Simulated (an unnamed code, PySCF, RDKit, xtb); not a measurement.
# C2H2FSe+: a search for the lowest isomer, part 2 of 2

Task: start from the formula C2H2FSe+ (charge +1), draw up candidate structures, narrow them down in stages, and characterise the one that lies lowest at 298.15 K.

xtb, the unnamed code and PySCF; isolated molecules. Earlier steps stand in the parts before.

**11. c259 at CCSD(T)/def2-TZVP**

Contents of input.yaml:

```yaml
crystal:
  periodic: [false, false, false]
  atoms:
    - symbol: C
      position_ang: [-0.792366, -0.530376, -0.192140]
    - symbol: C
      position_ang: [0.188038, -0.198382, 0.798293]
    - symbol: F
      position_ang: [0.661746, 0.845776, 1.326113]
    - symbol: Se
      position_ang: [0.351246, -1.950268, 0.862415]
    - symbol: H
      position_ang: [-0.541111, -0.450219, -1.261041]
    - symbol: H
      position_ang: [-1.861443, -0.524472, 0.070818]
basis:
  gaussian:
    orbitals: def2-TZVP
correlation:
  method: ccsd_t
  frozen_orbitals: {F: 1, Se: 9, C: 1, H: 0}
total_charge: 1
```

Command:

```sh
dft run input.yaml --threads 2 --pin off --max-ram 4350MiB --events-out events.jsonl --progress --plain --runs-dir runs
```

The log of the run, cut to the lines that bear on the results:

```text
Warning: RAYON_NUM_THREADS=2 ignored (pool sized by the plan → 2); use --threads N
Functional definition: HF
  name "HF"
[...]
1036 factors; integrals over basis functions are off by at most 1.1e-3 eV
[...]
mean field -70093.34854553 eV, -2575.8830480700 hartree, gradient 3.0e-6 eV, S^2 0.000000; 0 other end points of the search recorded, 0 dependent functions left out
12 core orbitals not correlated: weight in the atoms' cores, before any rotation towards them, 1.000 or more for the frozen orbitals, at most 0.000 for the correlated occupied ones
reference -70093.34854553 eV, -2575.8830480700 hartree; 16, 16 occupied and 125, 125 virtual orbitals, 1036 factors
second order -22.32720768 eV of doubles, -0.00000000 eV of singles
cycle   1  -21.72295746 eV  change    6.0e-1 eV  update   1.4e-1
[...]
cycle  10  -22.53950638 eV  change   -5.7e-7 eV  update   3.6e-5
perturbative correction -1.05745960 eV, -0.0388609234 hartree
Total energy: -70116.94551150 eV, -2576.7502205749 hartree
```

Run time: 17 s. Hardware: 2 threads of Arm Neoverse V1, shared host; peak memory 0.83 GiB.

For c518a, c381ar the log finds that unrestricted Hartree-Fock orbitals lie lower, a sign to watch the closed-shell reference there.

**12. Putting it together**

Energies in kcal/mol from c518a; G adds the thermal terms to the CCSD(T)/def2-TZVP energy. The columns left of the relaxed level are at the tight-binding geometries, except for labels with r, relaxed at the screening level.

| label | SMILES | spin | r2SCAN-D4/def2-SVP | r2SCAN-D4/def2-SVP, relaxed | HF/def2-TZVP | MP2/def2-TZVP | CCSD(T)/def2-TZVP | G | share at equilibrium | T1 |
| --- | --- | --- | --- | --- | --- | --- | --- | --- | --- | --- |
| c518a | FCC#[Se+] | singlet | 0.0 | 0.0 | 0.0 | 0.0 | 0.0 | 0.0 | 100.0 % | 0.015 |
| c259 | FC1=[Se+]C1 | singlet | 0.8 | 1.1 | 8.2 | 9.2 | 6.9 | 7.3 | < 0.1 % | 0.019 |
| c381ar | F[C@@H]1C=[Se+]1 | singlet | 4.6 | 5.6 | 11.4 | 10.9 | 8.9 | 8.5 | < 0.1 % | 0.017 |

Lowest found: c518a, `FCC#[Se+]`, a singlet of point group Cs. Bond lengths: C1–C2 1.456 Å, C1–F3 1.350 Å, C2–Se4 1.628 Å, C1–H5 1.113 Å, C1–H6 1.113 Å. Angles: C1–C2–Se4 177.7°, C2–C1–F3 110.0°, C2–C1–H5 108.0°, C2–C1–H6 108.0°, F3–C1–H5 111.7°, F3–C1–H6 111.7°, H5–C1–H6 107.4°.

```xyz
6

C     1.3226    0.4352    0.9305
C     0.6388   -0.7300    1.4732
F     0.8514    1.5584    1.5124
Se   -0.1609   -1.9929    2.1186
H     1.1638    0.4450   -0.1710
H     2.4138    0.3070    1.1078
```

**13. Density, orbitals and dipole (PBE0/def2-TZVPD)**

Contents of input.yaml:

```yaml
crystal:
  periodic: [false, false, false]
  atoms:
    - symbol: C
      position_ang: [1.322633, 0.435220, 0.930456]
    - symbol: C
      position_ang: [0.638752, -0.729998, 1.473208]
    - symbol: F
      position_ang: [0.851358, 1.558432, 1.512363]
    - symbol: Se
      position_ang: [-0.160941, -1.992938, 2.118620]
    - symbol: H
      position_ang: [1.163787, 0.445048, -0.170959]
    - symbol: H
      position_ang: [2.413767, 0.307040, 1.107760]
basis:
  gaussian: {orbitals: def2-TZVPD}
hamiltonian: {xc: {name: PBE0}}
total_charge: 1
output: {forces: true, orbitals: {seedname: orbitals}}
```

Command:

```sh
dft run input.yaml --threads 2 --pin off --max-ram 4350MiB --events-out events.jsonl --progress --plain --runs-dir runs
```

The log of the run, cut to the lines that bear on the results:

```text
Warning: RAYON_NUM_THREADS=2 ignored (pool sized by the plan → 2); use --threads N
Functional definition: PBE0
  name "PBE0"
[...]
1100 factors; their error is unknown
[...]
mean field -70152.00981388 eV, -2578.0388099201 hartree, gradient 2.8e-5 eV, S^2 0.000000; 0 other end points of the search recorded, 0 dependent functions left out
[...]
reference -70152.00984473 eV, -2578.0388110539 hartree; 28, 28 occupied and 161, 161 virtual orbitals, 1100 factors
Total energy: -70152.00984473 eV, -2578.0388110539 hartree
Atom 0 at     1.322633     0.435220     0.930456 Å, force     0.257164    -0.121670    -0.264515 eV/Å
Atom 1 at     0.638752    -0.729998     1.473208 Å, force    -0.337361    -0.386406     0.288075 eV/Å
Atom 2 at     0.851358     1.558432     1.512363 Å, force     0.043112    -0.102905    -0.053250 eV/Å
Atom 3 at    -0.160941    -1.992938     2.118620 Å, force     0.333784     0.486714    -0.273753 eV/Å
Atom 4 at     1.163787     0.445048    -0.170959 Å, force     0.013262     0.044290     0.317048 eV/Å
Atom 5 at     2.413767     0.307040     1.107760 Å, force    -0.309961     0.079976    -0.013606 eV/Å
Dipole moment:     0.235053    -0.328340    -0.265207 e Å
```

It took 5.1 s on 2 threads of Arm Neoverse V1, shared host.

**14. Frequencies after a tight-binding relaxation (GFN2-xTB)**

Contents of start.xyz:

```xyz
6
c518a
C      1.322633     0.435220     0.930456
C      0.638752    -0.729998     1.473208
F      0.851358     1.558432     1.512363
Se    -0.160941    -1.992938     2.118620
H      1.163787     0.445048    -0.170959
H      2.413767     0.307040     1.107760
```

Command:

```sh
xtb start.xyz --gfn 2 --ohess tight --chrg 1
```

The log of the run, cut to the lines that bear on the results:

```text
* xtb version 6.7.1
[...]
          :  # basis functions                  24          :
[...]
          :  # electrons                        22          :
[...]
          :  Hamiltonian                  GFN2-xTB          :
[...]
          :  net charge                          1          :
          :  unpaired electrons                  0          :
[...]
   *** convergence criteria satisfied after 12 iterations ***
[...]
   *** GEOMETRY OPTIMIZATION CONVERGED AFTER 8 ITERATIONS ***
[...]
   *** convergence criteria satisfied after 3 iterations ***
[...]
         ::                     SUMMARY                     ::
         :::::::::::::::::::::::::::::::::::::::::::::::::::::
         :: total energy             -12.668665215255 Eh    ::
         :: gradient norm              0.000685886178 Eh/a0 ::
         :: HOMO-LUMO gap              2.728505565294 eV    ::
         ::.................................................::
         :: SCC energy               -12.783798740908 Eh    ::
         :: -> isotropic ES            0.125020989614 Eh    ::
         :: -> anisotropic ES         -0.006105000503 Eh    ::
         :: -> anisotropic XC         -0.000918885657 Eh    ::
         :: -> dispersion             -0.002543321576 Eh    ::
         :: repulsion energy           0.115133525653 Eh    ::
         :: add. restraining           0.000000000000 Eh    ::
         :: total charge               1.000000000000 e     ::
         :::::::::::::::::::::::::::::::::::::::::::::::::::::
[...]
        11        2.0000           -0.6505179             -17.7015 (HOMO)
        12                         -0.5502471             -14.9730 (LUMO)
[...]
     #   Z          covCN         q      C6AA      α(0)
     1   6          3.614     0.110    19.237     6.330
     2   6          1.966     0.013    30.734     8.953
     3   9          0.788    -0.165    10.882     3.897
     4  34          0.987     0.683   206.038    25.155
     5   1          0.922     0.180     1.208     1.719
     6   1          0.922     0.180     1.208     1.719
[...]
          | TOTAL ENERGY              -12.668665215244 Eh   |
          | TOTAL ENTHALPY            -12.630808113028 Eh   |
          | TOTAL FREE ENERGY         -12.665047262872 Eh   |
          | GRADIENT NORM               0.000686115086 Eh/α |
[...]
```

**15. Electronic excitations (TD-CAM-B3LYP/def2-SVPD)**

An in-house driver calls PySCF's response routines at TD-CAM-B3LYP/def2-SVPD; it has no typed input.

The log of the run:

```text
coarse grid: 27936 points
cycle   1  E = -2577.9603466671  dE =  3.469e-02  |g| = 6.673e-01  |ddm| = 3.199e+00
cycle   2  E = -2577.7738645401  dE =  1.865e-01  |g| = 1.145e+00  |ddm| = 1.572e+00
cycle   3  E = -2578.0632196789  dE = -2.894e-01  |g| = 2.179e-01  |ddm| = 1.101e+00
cycle   4  E = -2578.0715797020  dE = -8.360e-03  |g| = 6.778e-02  |ddm| = 3.258e-01
cycle   5  E = -2578.0725474772  dE = -9.678e-04  |g| = 2.054e-02  |ddm| = 8.637e-02
cycle   6  E = -2578.0726132555  dE = -6.578e-05  |g| = 4.454e-03  |ddm| = 1.988e-02
cycle   7  E = -2578.0726187120  dE = -5.456e-06  |g| = 3.752e-04  |ddm| = 6.922e-03
final grid: 57840 points
cycle   8  E = -2578.0726316724  dE = -8.646e-08  |g| = 4.550e-04  |ddm| = 1.505e-03
cycle   9  E = -2578.0726315217  dE =  1.507e-07  |g| = 9.070e-04  |ddm| = 1.390e-03
cycle  10  E = -2578.0726317442  dE = -2.225e-07  |g| = 5.923e-05  |ddm| = 8.925e-04
cycle  11  E = -2578.0726317471  dE = -2.944e-09  |g| = 3.552e-05  |ddm| = 1.355e-04
cycle  12  E = -2578.0726317482  dE = -1.120e-09  |g| = 1.763e-05  |ddm| = 1.029e-04
cycle  13  E = -2578.0726317484  dE = -1.778e-10  |g| = 4.541e-06  |ddm| = 4.071e-05
converged SCF energy = -2578.0726317484

Static polarisability (au): isotropic 43.718, principal 31.322 32.856 66.975

Singlet excitations
state   eV       nm        f      main configurations
  1   3.9322    315.3   0.00012   H->L 0.84, H-3->L 0.10
  2   4.6532    266.4   0.00385   H->L+1 0.46, H-1->L 0.45
  3   4.8626    255.0   0.00016   H-1->L+1 0.92
  4   5.8329    212.6   0.00005   H-3->L 0.88, H->L 0.10
  5   5.9491    208.4   0.00335   H-2->L 0.93
  6   6.3981    193.8   0.19035   H-3->L+1 0.51, H->L+1 0.36, H-1->L 0.10
  7   6.4662    191.7   0.00014   H-2->L+1 0.95
  8   8.1273    152.6   0.58123   H-3->L+1 0.35, H-1->L 0.34, H->L+1 0.13

Triplet excitations (Tamm-Dancoff, eV): 3.1840 3.4612 3.6708
```

The roots found:

| excited state | energy (eV) | strength |
| --- | --- | --- |
| 1 | 3.932 | 0.0001 |
| 2 | 4.653 | 0.0039 |
| 3 | 4.863 | 0.0002 |
| 4 | 5.833 | 0.0001 |
| 5 | 5.949 | 0.0034 |
| 6 | 6.398 | 0.1903 |
| 7 | 6.466 | 0.0001 |
| 8 | 8.127 | 0.5812 |

**16. NMR shieldings (GIAO PBE0/pcSseg-1)**

An in-house driver calls PySCF's response routines at GIAO PBE0/pcSseg-1; it has no typed input.

The log of the run:

```text
coarse grid: 27936 points
cycle   1  E = -2577.6132534986  dE = -1.230e-01  |g| = 8.706e-01  |ddm| = 2.582e+00
cycle   2  E = -2577.5043586075  dE =  1.089e-01  |g| = 1.034e+00  |ddm| = 1.113e+00
cycle   3  E = -2577.6356338844  dE = -1.313e-01  |g| = 4.669e-01  |ddm| = 8.479e-01
cycle   4  E = -2577.6781425206  dE = -4.251e-02  |g| = 1.964e-01  |ddm| = 4.647e-01
cycle   5  E = -2577.6874288734  dE = -9.286e-03  |g| = 4.536e-02  |ddm| = 1.723e-01
cycle   6  E = -2577.6878175496  dE = -3.887e-04  |g| = 5.518e-03  |ddm| = 3.288e-02
cycle   7  E = -2577.6878256129  dE = -8.063e-06  |g| = 1.386e-03  |ddm| = 5.239e-03
final grid: 57840 points
cycle   8  E = -2577.6878519715  dE =  5.064e-07  |g| = 1.979e-03  |ddm| = 2.191e-03
cycle   9  E = -2577.6878477222  dE =  4.249e-06  |g| = 4.418e-03  |ddm| = 4.421e-03
cycle  10  E = -2577.6878526604  dE = -4.938e-06  |g| = 1.030e-03  |ddm| = 3.744e-03
cycle  11  E = -2577.6878529334  dE = -2.729e-07  |g| = 8.370e-05  |ddm| = 7.758e-04
cycle  12  E = -2577.6878529344  dE = -9.991e-10  |g| = 1.037e-05  |ddm| = 5.215e-05
converged SCF energy = -2577.6878529344

GIAO shielding tensors (ppm)
atom      isotropic    diamagn.    paramagn.     s11        s22        s33       span
  0 C      100.281     240.116    -139.835     81.429     85.710    133.703     52.274
  1 C      -58.374     275.563    -333.937   -254.147   -226.183    305.207    559.355
  2 F      410.161     467.479     -57.318    351.568    358.122    520.792    169.223
  3 Se    1150.977    2993.684   -1842.707    491.145    569.319   2392.467   1901.322
  4 H       24.990      26.555      -1.564     21.571     24.988     28.412      6.841
  5 H       24.990      22.402       2.588     21.571     24.988     28.412      6.841
```

Isotropic shieldings, averaged over atoms that the bond graph makes equivalent (absolute, not shifts; non-relativistic, which misses 10 ppm and more beside bromine and heavier atoms):

| atoms | shielding (ppm) |
| --- | --- |
| C1 | 100.3 |
| C2 | -58.4 |
| F3 | 410.2 |
| Se4 | 1151.0 |
| H5, H6 | 24.99 |

**17. One electron fewer at the same geometry (PBE0/def2-TZVPD)**

Contents of input.yaml:

```yaml
crystal:
  periodic: [false, false, false]
  atoms:
    - {symbol: C, position_ang: [1.322633, 0.435220, 0.930456]}
    - {symbol: C, position_ang: [0.638752, -0.729998, 1.473208]}
    - {symbol: F, position_ang: [0.851358, 1.558432, 1.512363]}
    - {symbol: Se, position_ang: [-0.160941, -1.992938, 2.118620]}
    - {symbol: H, position_ang: [1.163787, 0.445048, -0.170959]}
    - {symbol: H, position_ang: [2.413767, 0.307040, 1.107760]}
basis:
  gaussian:
    orbitals: def2-TZVPD
total_charge: 2
magnetization:
  spin_polarized: true
  initial_magnetization: 1
hamiltonian:
  xc: {name: PBE0}
```

Command:

```sh
dft run input.yaml --threads 2 --pin off --max-ram 4350MiB --events-out events.jsonl --progress --plain --runs-dir runs
```

The log of the run:

```text
Warning: RAYON_NUM_THREADS=2 ignored (pool sized by the plan → 2); use --threads N
Functional definition: PBE0
  name "PBE0"
  parameter a = 0.25
  parameter kappa = 0.804
  parameter beta = 0.06672455060314922
  exchange = (1 - a)*pbe_x(kappa = kappa, mu = beta*pi^2/3) + a*exact_x
  correlation = pbe_c(beta = beta)
1100 factors; their error is unknown
mean field evaluation 1: about -70097.9641 eV, gradient 8.6e1 eV
mean field evaluation 2: about -69633.2432 eV, gradient 2.3e2 eV
mean field evaluation 4: about -70120.7529 eV, gradient 5.8e1 eV
mean field evaluation 8: about -70134.0735 eV, gradient 3.9e-1 eV
mean field evaluation 16: about -70134.3649 eV, gradient 1.3e-2 eV
mean field evaluation 32: about -70133.7984 eV, gradient 4.9e0 eV
mean field -70134.36488951 eV, -2577.3903709097 hartree, gradient 1.6e-5 eV, S^2 0.773875; 4 other end points of the search recorded, 0 dependent functions left out
reference -70134.36491916 eV, -2577.3903719992 hartree; 28, 27 occupied and 161, 162 virtual orbitals, 1100 factors
Total energy: -70134.36491916 eV, -2577.3903719992 hartree
```

It took 13 s on 2 threads of Arm Neoverse V1, shared host; peak memory 0.55 GiB.

Difference from the parent: 17.64 eV.

**18. One electron more at the same geometry (PBE0/def2-TZVPD)**

Edit input.yaml of step 17 so:

```diff
@@ -12,3 +12,2 @@
     orbitals: def2-TZVPD
-total_charge: 2
 magnetization:
@@ -18 +17,3 @@
   xc: {name: PBE0}
+scf:
+  lower_state_search: "off"
```

Command:

```sh
dft run input.yaml --threads 2 --pin off --max-ram 4350MiB --events-out events.jsonl --progress --plain --runs-dir runs
```

The log of the run, cut to the lines that bear on the results:

```text
Warning: RAYON_NUM_THREADS=2 ignored (pool sized by the plan → 2); use --threads N
Functional definition: PBE0
  name "PBE0"
[...]
1100 factors; their error is unknown
[...]
mean field -70159.29585261 eV, -2578.3065669045 hartree, gradient 1.8e-6 eV, S^2 0.756831; 0 other end points of the search recorded, 0 dependent functions left out
reference -70159.29589505 eV, -2578.3065684642 hartree; 29, 28 occupied and 160, 161 virtual orbitals, 1100 factors
Total energy: -70159.29589505 eV, -2578.3065684642 hartree
Checks for a lower state left out: stability, starts, cluster_reference, orbital_swaps, neighbouring_geometries, increment
```

Wall time 5.7 s (2 threads of Arm Neoverse V1, shared host).

Parent less the species with the added electron: 7.29 eV.

**19. The triplet at the same geometry (PBE0/def2-TZVPD)**

Contents of input.yaml:

```yaml
crystal:
  periodic: [false, false, false]
  atoms:
    - symbol: C
      position_ang: [1.322633, 0.435220, 0.930456]
    - symbol: C
      position_ang: [0.638752, -0.729998, 1.473208]
    - symbol: F
      position_ang: [0.851358, 1.558432, 1.512363]
    - symbol: Se
      position_ang: [-0.160941, -1.992938, 2.118620]
    - symbol: H
      position_ang: [1.163787, 0.445048, -0.170959]
    - symbol: H
      position_ang: [2.413767, 0.307040, 1.107760]
basis:
  gaussian: {orbitals: def2-TZVPD}
total_charge: 1
hamiltonian: {xc: pbe0}
magnetization: {spin_polarized: true, initial_magnetization: 2}
```

Command:

```sh
dft run input.yaml --threads 2 --pin off --max-ram 4350MiB --events-out events.jsonl --progress --plain --runs-dir runs
```

The log of the run:

```text
Warning: RAYON_NUM_THREADS=2 ignored (pool sized by the plan → 2); use --threads N
Functional definition: PBE0
  name "PBE0"
  parameter a = 0.25
  parameter kappa = 0.804
  parameter beta = 0.06672455060314922
  exchange = (1 - a)*pbe_x(kappa = kappa, mu = beta*pi^2/3) + a*exact_x
  correlation = pbe_c(beta = beta)
1100 factors; their error is unknown
mean field evaluation 1: about -70129.4075 eV, gradient 6.3e1 eV
mean field evaluation 2: about -69918.7921 eV, gradient 1.8e2 eV
mean field evaluation 4: about -70146.0112 eV, gradient 2.2e1 eV
mean field evaluation 8: about -70148.0795 eV, gradient 4.9e-1 eV
mean field evaluation 16: about -70148.3669 eV, gradient 1.1e-3 eV
mean field evaluation 32: about -70148.6826 eV, gradient 2.7e-1 eV
mean field evaluation 64: about -70148.6243 eV, gradient 2.5e0 eV
mean field -70148.69970922 eV, -2577.9171658172 hartree, gradient 2.4e-6 eV, S^2 2.009695; 6 other end points of the search recorded, 0 dependent functions left out
reference -70148.69974075 eV, -2577.9171669762 hartree; 29, 27 occupied and 160, 162 virtual orbitals, 1100 factors
Total energy: -70148.69974075 eV, -2577.9171669762 hartree
```

Run time: 55 s. Hardware: 2 threads of Arm Neoverse V1, shared host; peak memory 0.84 GiB.

It lies 3.31 eV above the singlet.

**20. Stability of the closed-shell solution (PBE0/def2-SVP)**

Contents of job.py:

```python
# FCC#[Se+]
from pyscf import gto, dft

mol = gto.M(
    atom='''
C        1.322633       0.435220       0.930456
C        0.638752      -0.729998       1.473208
F        0.851358       1.558432       1.512363
Se      -0.160941      -1.992938       2.118620
H        1.163787       0.445048      -0.170959
H        2.413767       0.307040       1.107760
''',
    spin=0,
    verbose=3,
    max_memory=3100,
    basis='def2-svp',
    charge=1,
)

myscf = dft.RKS(mol)
myscf.xc = 'pbe0'
myscf = myscf.density_fit(auxbasis='def2-universal-jkfit')
myscf.grids.level = 3
myscf.max_cycle = 100
myscf.kernel()
if not myscf.converged:
    myscf = myscf.newton().run(myscf.mo_coeff, myscf.mo_occ)

e_tot = myscf.e_tot
print('E = %.10f Eh' % e_tot)
mo_i, mo_e, stable_i, stable_e = myscf.stability(internal=True, external=True, return_status=True)
print('stable: internal', stable_i, 'external', stable_e)
```

Command:

```sh
OMP_NUM_THREADS=2 python job.py
```

The log of the run:

```text
converged SCF energy = -2577.53523248992
E = -2577.5352324899 Eh
<class 'pyscf.df.df_jk.DFRKS'> wavefunction is stable in the internal stability analysis
<class 'pyscf.df.df_jk.DFRKS'> wavefunction is stable in the real -> complex stability analysis
<class 'pyscf.df.df_jk.DFRKS'> wavefunction is stable in the RHF/RKS -> UHF/UKS stability analysis
stable: internal True external True
```

**21. What came out**

The summary covers parts 1 to 2.

| quantity | value |
| --- | --- |
| lowest structure found | FCC#[Se+], singlet, Cs |
| next finalist | FC1=[Se+]C1, singlet, 7.3 kcal/mol higher in G |
| share at equilibrium, among the finalists | 100.0 % |
| funnel | 35 starts, 16 minima at GFN2-xTB, 10 screening runs, 1 rescued, 6 relaxed, 3 ranked |
| harmonic wavenumbers, lowest and highest (r2SCAN-D4/def2-SVP) | 142 and 3023 cm⁻¹ |
| rotational constants, same geometry | 1.036, 0.0597, 0.05707 cm⁻¹ |
| HOMO energy (PBE0/def2-TZVPD) | -15.34 eV |
| LUMO energy (PBE0/def2-TZVPD) | -9.52 eV |
| HOMO–LUMO gap (PBE0/def2-TZVPD) | 5.83 eV |
| lowest excitation (TD-CAM-B3LYP/def2-SVPD) | 3.93 eV (f = 0.000) |
| strongest of the states computed, same level | 8.13 eV (f = 0.581) |
| lowest triplet excitation, same level, Tamm-Dancoff | 3.18 eV |
| vertical ionisation energy | 17.64 eV |
| vertical recombination energy (electron added) | 7.29 eV |
| vertical triplet less singlet | +3.31 eV |

**Reading.** `FCC#[Se+]` comes out lowest. Among the finalists first place is clear (7.3 kcal/mol); structures outside the list aren't covered. r2SCAN-D4/def2-SVP, r2SCAN-D4/def2-SVP, relaxed, HF/def2-TZVP and MP2/def2-TZVP already put its bonding pattern lowest among the structures in one piece. The search is not exhaustive (a finite list of starts, one conformer a finalist), so a lower isomer can't be ruled out. Patterns outside the rules of the enumeration were met only by chance.
